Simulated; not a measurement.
# PdSiH₃+ (singlet): wave-function methods side by side at distance Si2–H3 = 1.799 Å, def2-SVP

An exercise on one series of results from a longer session: the logs are not shown, and one member is left open.

The runs use an electronic-structure code, Gaussian basis; def2-SVP, core rule «outside noble gas», up to 9 orbitals frozen.

The runs, in order: UHF; CCSD(T) on RHF; CCSD(T) on UHF; CISD; CCSDT(Q) on RHF; CASSCF and NEVPT2, 2 electrons in 2 orbitals; CASSCF and NEVPT2, 8 electrons in 8 orbitals.

19 further runs of the same task are left out: 3 for a mislabelled method, 9 that didn't finish, 7 set aside as unsound or not needed.

### What is computed

The geometry derives from a PBE0/def2-TZVP stationary point (not a proven minimum). One bond is set to the value named and the two fragments are kept rigid. No spin-orbit coupling is included. Elements past krypton take def2 core potentials.

5 atoms, charge 1, spin multiplicity 1.

Atoms are counted from 1 here; the program's logs count them from 0.

Bond lengths: Pd1–Si2 2.178 Å, Pd1–H5 1.643 Å, Si2–H4 1.477 Å, Si2–H5 1.719 Å. Angles: Si2–Pd1–H5 51.2°, Pd1–Si2–H4 122.5°, Pd1–Si2–H5 48.1°, H4–Si2–H5 115.7°, Pd1–H5–Si2 80.7°.

Set-up of the first run:

Input file in.yaml:

```yaml
crystal:
  periodic: [false, false, false]
  atoms:
    - {symbol: Pd, position_ang: [-0.008205, 0.001975, 0.497045]}
    - {symbol: Si, position_ang: [-0.002648, 0.001975, -1.680577]}
    - {symbol: H, position_ang: [-0.183064, -1.504761, -2.646806]}
    - {symbol: H, position_ang: [-0.150791, 1.239184, -2.473965]}
    - {symbol: H, position_ang: [1.273899, 0.001975, -0.529998]}
basis:
  gaussian: {orbitals: def2-SVP}
total_charge: 1
magnetization: {spin_polarized: true, initial_magnetization: 0}
hamiltonian: {xc: hf}
output: {orbitals: {seedname: orbitals}}
```

The run is started by

```bash
dft run in.yaml --threads 1 --pin off --events-out ev --progress --plain --max-ram 2393MiB
```

Steps of the session up to this table: UHF; CCSD(T) on RHF; CCSD(T) on UHF; CISD; CCSDT(Q) on RHF; CASSCF and NEVPT2, 2 electrons in 2 orbitals; CASSCF and NEVPT2, 8 electrons in 8 orbitals.

One table of the session follows, with a row left open; its other results are not shown here.

```
         method  from RCCSDT(Q) (meV)
            RHF              +10453.3
            UHF              +10383.9
           RMP2                     ?
           UMP2               +1199.5
           CISD               +1487.9
          RCCSD                +447.9
          UCCSD                +463.5
       RCCSD(T)                 +16.7
       UCCSD(T)                 +67.1
         RCCSDT                  +5.0
      RCCSDT(Q)                     0
    CASSCF pair               +9652.2
    NEVPT2 pair                +787.4
CASSCF frontier               +8188.2
NEVPT2 frontier                +692.8
```

**Question.** Estimate the row for RMP2.

The run gave: from RCCSDT(Q) (meV): +643.7. In the column «from RCCSDT(Q) (meV)» it lies between UCCSD (+463.5) and NEVPT2 frontier (+692.8).

Cost: 7 timed runs behind this (inputs of 5 atoms) took 2.3 s to 2.1 min of wall time each (median 8.5 s), on one thread of Intel Xeon Platinum 8488C. Among them: CCSD(T)/def2-SVP (2 runs), 2.3 to 32 s each; CCSDT(Q)/def2-SVP, 2.1 min. This isn't a like-for-like benchmark. The hosts were shared with other jobs. The program was a development build.
